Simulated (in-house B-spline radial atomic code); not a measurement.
**Hs⁸⁷⁺: excited configurations**

How much energy does it take to promote electrons of Hs⁸⁷⁺ to other shells? Each configuration is solved by itself and compared with the reference.

Program: in-house B-spline radial atomic code version 1. Level of theory: Dirac-Hartree-Fock, average of configuration, Fermi nucleus, basis-set limit. These are calculated values, not measurements, unless marked.

**1. The atom as given**

| Quantity | Value |
| --- | --- |
| element | hassium (Z = 108) |
| charge | +87 |
| electrons | 21 |
| configuration | [Ar] 3d3 |
| Hamiltonian | Dirac-Coulomb |
| nucleus | Fermi, rms radius 5.967 fm |

Outer shells as boxes (Hund's rule):

[Ar] 3d3
```
[Ar] core
3d [↑ ][↑ ][↑ ][  ][  ]
```

The boxes draw the filling by Hund's rule, which heavy ions in jj coupling don't follow; these runs average over all states of the configuration.

Settings, as recorded:

```ini
Z = 108
electrons = 21.0
configuration = [Ar] 3d3
hamiltonian = dirac
method = hf
spin_polarised = False
nucleus = fermi
rms_radius = 5.966643181944908
mass_number = 269
atomic_mass = 269.133649
speed_of_light = 137.035999084
```

This reference run was done before. Its total energy is -33066.455074 hartree, and its levels are (the highest eight at most):

```csv
orbital,occupation,energy (eV),<r> (bohr)
2s1/2,2,-42877.8,0.04293
2p1/2,2,-41900.6,0.03371
2p3/2,4,-32954.8,0.04610
3s1/2,2,-16422.1,0.1095
3p1/2,2,-16008.8,0.1013
3p3/2,4,-13639.9,0.1207
3d3/2,1.2,-13157.3,0.1023
3d5/2,1.8,-12716.2,0.1077
```

**2. Configuration [Ne] 3s2 3p5 3d3 4p1**

The settings differ from step 1 so:

```diff
@@ -2,3 +2,3 @@
 electrons = 21.0
-configuration = [Ar] 3d3
+configuration = [Ne] 3s2 3p5 3d3 4p1
 hamiltonian = dirac
```

From the run's result record (rounded, not every field):

```text
{
  "status": "converged",
  "iterations": 7,
  "energy [hartree]": {"total": -32818.4047008, "kinetic": 47964.4456487, "nuclear": -83476.2065683, "coulomb": 3000.20399579, "exact_exchange": -306.847777068},
  "breit [hartree]": {"gaunt": 63.79003, "retardation": -5.851687, "frequency_dependence": -2.008236},
  "qed [hartree]": {"self_energy": 70.29489, "uehling": -23.44763, "wichmann_kroll": 1.448205},
  "recoil [hartree]": 0.03997154,
  "total_with_corrections [hartree]": -32714.1391588,
  "orbitals [hartree, bohr; first row names the columns]": [
    ["name", "occ", "eps", "<r>"],
    ["1s1/2", 2.0, -6714.0655, 0.010515],
    ["2s1/2", 2.0, -1580.0414, 0.042913],
    ["2p1/2", 2.0, -1544.3201, 0.033715],
    ["2p3/2", 4.0, -1215.2188, 0.046107],
    ["3s1/2", 2.0, -605.6792, 0.10931],
    ["3p1/2", 1.6667, -591.16733, 0.10102],
    ["3p3/2", 3.3333, -503.77634, 0.12038],
    ["3d3/2", 1.2, -486.19545, 0.10198],
    ["3d5/2", 1.8, -469.90791, 0.10736],
    ["4p1/2", 0.33333, -304.19958, 0.20496],
    ["4p3/2", 0.66667, -271.13866, 0.23175]
  ],
  "sum_r [bohr^k]": {"-1": 773.5283, "1": 1.685419, "2": 0.2173165},
  "energy_minus_base [hartree]": 248.050374,
  "energy_minus_base_with_corrections [hartree]": 247.271027
}
```

Run time: 0.5 s. Hardware: 1 thread, shared host.

energy_minus_base is the energy less that of the reference run.

Radial density 4πr²n(r) and radial functions P(r) = rR(r):

```csv
r (bohr),4πr²n,3p3/2,3d5/2,4p3/2
0.000922,52.84,0.0195,0.0001,0.0126
0.00132,76.38,0.0369,0.0003,0.0239
0.00188,105.4,0.0685,0.0008,0.0444
0.00269,138.4,0.1266,0.0022,0.0819
0.00384,168.2,0.2284,0.0059,0.1475
0.00549,185.3,0.4015,0.0156,0.2588
0.00785,181.2,0.6775,0.0404,0.4352
0.0112,162.1,1.0724,0.1008,0.6845
0.0160,154.8,1.5503,0.2402,0.9769
0.0229,180.2,1.9330,0.5372,1.1832
0.0327,199.2,1.8340,1.0857,1.0352
0.0467,154.8,0.8035,1.9195,0.2519
0.0667,106.5,-1.1412,2.8117,-1.0036
0.0954,112.0,-2.8938,3.1596,-1.5887
0.136,72.36,-2.9226,2.4460,-0.2009
0.195,19.08,-1.4409,1.1009,2.0736
0.278,4.848,-0.3054,0.2357,2.1925
0.397,0.4171,-0.0202,0.0170,0.7257
0.568,0.002923,-0.0003,0.0003,0.0633
0.811,6.411e-07,0.0000,0.0000,0.0010
```

On the record's full grid the radial density has clear maxima near r = 0.0066, 0.033, 0.095 bohr.

X-ray form factor of the spherical density:

| sinθ/λ (1/Å) | f (electrons) |
| --- | --- |
| 0 | 21.000 |
| 0.1 | 20.984 |
| 0.2 | 20.936 |
| 0.3 | 20.857 |
| 0.4 | 20.747 |
| 0.6 | 20.440 |
| 0.8 | 20.025 |
| 1 | 19.518 |
| 1.4 | 18.290 |
| 1.8 | 16.890 |
| 2.5 | 14.362 |
| 4 | 9.877 |
| 6 | 6.610 |

**3. [Ne] 3s2 3p5 3d3 6s1**

The settings differ from step 2 so:

```diff
@@ -2,3 +2,3 @@
 electrons = 21.0
-configuration = [Ne] 3s2 3p5 3d3 4p1
+configuration = [Ne] 3s2 3p5 3d3 6s1
 hamiltonian = dirac
```

Main fields:

```text
{
  "status": "converged",
  "iterations": 7,
  "energy [hartree]": {"total": -32663.2332157, "kinetic": 47788.2256987, "nuclear": -83087.3929163, "coulomb": 2941.59338459, "exact_exchange": -305.659382759},
  "breit [hartree]": {"gaunt": 63.41296, "retardation": -5.789207, "frequency_dependence": -1.982573},
  "qed [hartree]": {"self_energy": 70.33231, "uehling": -23.47713, "wichmann_kroll": 1.449505},
  "recoil [hartree]": 0.04004604,
  "total_with_corrections [hartree]": -32559.2473032,
  "orbitals [hartree, bohr; first row names the columns]": [
    ["name", "occ", "eps", "<r>"],
    ["1s1/2", 2.0, -6717.7557, 0.010514],
    ["2s1/2", 2.0, -1583.2065, 0.042903],
    ["2p1/2", 2.0, -1547.5478, 0.033709],
    ["2p3/2", 4.0, -1218.2922, 0.046096],
    ["3s1/2", 2.0, -608.21142, 0.10924],
    ["3p1/2", 1.6667, -593.70426, 0.10097],
    ["3p3/2", 3.3333, -506.18155, 0.12028],
    ["3d3/2", 1.2, -488.77164, 0.10188],
    ["3d5/2", 1.8, -472.44508, 0.10726],
    ["6s1/2", 1.0, -126.98154, 0.51856]
  ],
  "sum_r [bohr^k]": {"-1": 769.9291, "1": 1.98022, "2": 0.4615733},
  "energy_minus_base [hartree]": 403.221859,
  "energy_minus_base_with_corrections [hartree]": 402.162883
}
```

It took 0.45 s on 1 thread, shared host.

**4. [Ar] 3d2 7d1**

The settings differ from step 3 so:

```diff
@@ -2,3 +2,3 @@
 electrons = 21.0
-configuration = [Ne] 3s2 3p5 3d3 6s1
+configuration = [Ar] 3d2 7d1
 hamiltonian = dirac
```

Main fields:

```text
{
  "status": "converged",
  "iterations": 7,
  "energy [hartree]": {"total": -32675.249876, "kinetic": 47889.3724422, "nuclear": -83183.7324285, "coulomb": 2931.7490104, "exact_exchange": -312.638900052},
  "breit [hartree]": {"gaunt": 64.03361, "retardation": -5.851352, "frequency_dependence": -2.042212},
  "qed [hartree]": {"self_energy": 70.43201, "uehling": -23.47577, "wichmann_kroll": 1.450375},
  "recoil [hartree]": 0.0398834,
  "total_with_corrections [hartree]": -32570.6633344,
  "orbitals [hartree, bohr; first row names the columns]": [
    ["name", "occ", "eps", "<r>"],
    ["1s1/2", 2.0, -6717.2859, 0.010516],
    ["2s1/2", 2.0, -1584.1574, 0.042912],
    ["2p1/2", 2.0, -1548.3792, 0.033694],
    ["2p3/2", 4.0, -1219.3635, 0.04606],
    ["3s1/2", 2.0, -609.58341, 0.10921],
    ["3p1/2", 2.0, -594.58602, 0.10096],
    ["3p3/2", 4.0, -506.91747, 0.12029],
    ["3d3/2", 0.8, -490.0883, 0.1018],
    ["3d5/2", 1.2, -473.70907, 0.10718],
    ["7d3/2", 0.4, -83.202079, 0.75778],
    ["7d5/2", 0.6, -82.049541, 0.76907]
  ],
  "sum_r [bohr^k]": {"-1": 770.8207, "1": 2.234607, "2": 0.8208076},
  "energy_minus_base [hartree]": 391.205198,
  "energy_minus_base_with_corrections [hartree]": 390.746852
}
```

It took 0.45 s on 1 thread, shared host.

**5. Run with [Ar] 3d2 6g1**

The settings differ from step 4 so:

```diff
@@ -2,3 +2,3 @@
 electrons = 21.0
-configuration = [Ar] 3d2 7d1
+configuration = [Ar] 3d2 6g1
 hamiltonian = dirac
```

Main fields:

```text
{
  "status": "converged",
  "iterations": 7,
  "energy [hartree]": {"total": -32701.2729054, "kinetic": 47913.8250095, "nuclear": -83247.7287912, "coulomb": 2945.18614994, "exact_exchange": -312.555273636},
  "breit [hartree]": {"gaunt": 63.99663, "retardation": -5.842962, "frequency_dependence": -2.041892},
  "qed [hartree]": {"self_energy": 70.43089, "uehling": -23.4762, "wichmann_kroll": 1.450401},
  "recoil [hartree]": 0.03999091,
  "total_with_corrections [hartree]": -32596.7160501,
  "orbitals [hartree, bohr; first row names the columns]": [
    ["name", "occ", "eps", "<r>"],
    ["1s1/2", 2.0, -6716.6971, 0.010516],
    ["2s1/2", 2.0, -1583.5283, 0.042911],
    ["2p1/2", 2.0, -1547.7636, 0.033693],
    ["2p3/2", 4.0, -1218.727, 0.046058],
    ["3s1/2", 2.0, -608.85174, 0.10921],
    ["3p1/2", 2.0, -593.86424, 0.10095],
    ["3p3/2", 4.0, -506.17984, 0.12029],
    ["3d3/2", 0.8, -489.36673, 0.1018],
    ["3d5/2", 1.2, -472.98153, 0.10718],
    ["6g7/2", 0.44444, -108.74769, 0.49145],
    ["6g9/2", 0.55556, -108.36176, 0.49394]
  ],
  "sum_r [bohr^k]": {"-1": 771.4133, "1": 1.962816, "2": 0.4364866},
  "energy_minus_base [hartree]": 365.182169,
  "energy_minus_base_with_corrections [hartree]": 364.694136
}
```

It took 0.62 s on 1 thread, shared host.

**6. Run with [Ne] 3s2 3p5 3d4**

The settings differ from step 5 so:

```diff
@@ -2,3 +2,3 @@
 electrons = 21.0
-configuration = [Ar] 3d2 6g1
+configuration = [Ne] 3s2 3p5 3d4
 hamiltonian = dirac
```

Main fields:

```text
{
  "status": "converged",
  "iterations": 7,
  "energy [hartree]": {"total": -33009.3615265, "kinetic": 48111.684598, "nuclear": -83887.9312754, "coulomb": 3079.90493079, "exact_exchange": -313.019779969},
  "breit [hartree]": {"gaunt": 63.9258, "retardation": -5.882617, "frequency_dependence": -1.98917},
  "qed [hartree]": {"self_energy": 70.20182, "uehling": -23.42438, "wichmann_kroll": 1.446507},
  "recoil [hartree]": 0.0399664,
  "total_with_corrections [hartree]": -32905.0435906,
  "orbitals [hartree, bohr; first row names the columns]": [
    ["name", "occ", "eps", "<r>"],
    ["1s1/2", 2.0, -6709.8775, 0.010514],
    ["2s1/2", 2.0, -1575.5133, 0.042923],
    ["2p1/2", 2.0, -1539.778, 0.033724],
    ["2p3/2", 4.0, -1210.746, 0.046133],
    ["3s1/2", 2.0, -602.78251, 0.10954],
    ["3p1/2", 1.6667, -588.11513, 0.10127],
    ["3p3/2", 3.3333, -501.18731, 0.12072],
    ["3d3/2", 1.6, -482.89045, 0.10234],
    ["3d5/2", 2.4, -466.72869, 0.10776]
  ],
  "sum_r [bohr^k]": {"-1": 777.34, "1": 1.571468, "2": 0.1742699},
  "energy_minus_base [hartree]": 57.0935479,
  "energy_minus_base_with_corrections [hartree]": 56.3665954
}
```

Run time: 0.37 s. Hardware: 1 thread, shared host.

**7. Energies above the reference**

| net move | configuration | energy above the reference (eV) | with Breit, QED, recoil (eV) | largest <r> (bohr) |
| --- | --- | --- | --- | --- |
| 3p → 3d | [Ne] 3s2 3p5 3d4 | 1553.59 | 1533.81 | 0.121 |
| 3p → 4p | [Ne] 3s2 3p5 3d3 4p1 | 6749.79 | 6728.59 | 0.232 |
| 3d → 6g | [Ar] 3d2 6g1 | 9937.11 | 9923.83 | 0.494 |
| 3d → 7d | [Ar] 3d2 7d1 | 10645.2 | 10632.8 | 0.769 |
| 3p → 6s | [Ne] 3s2 3p5 3d3 6s1 | 10972.2 | 10943.4 | 0.519 |

Quantum defects of the promoted electron, δ = n − ζ/√(−2ε) with ζ = 88 and ε its orbital energy in hartree:

| promotion | δ |
| --- | --- |
| 3p → 4p | 0.296 |
| 3d → 6g | 0.027 |
| 3d → 7d | 0.150 |
| 3p → 6s | 0.478 |

What this shows: The lowest of them is 3p → 3d at 1553.59 eV and the highest 3p → 6s at 10972.2 eV. Of those tabulated, the defect is largest for 6s (0.48) and least for 6g (0.03); at this charge much of the defect is relativistic. Two partly filled shells share a symmetry and can mix in the average, which may lower the energy, for: 3p → 4p; 3d → 7d. These are averages over configurations, without correlation, not spectroscopic levels.
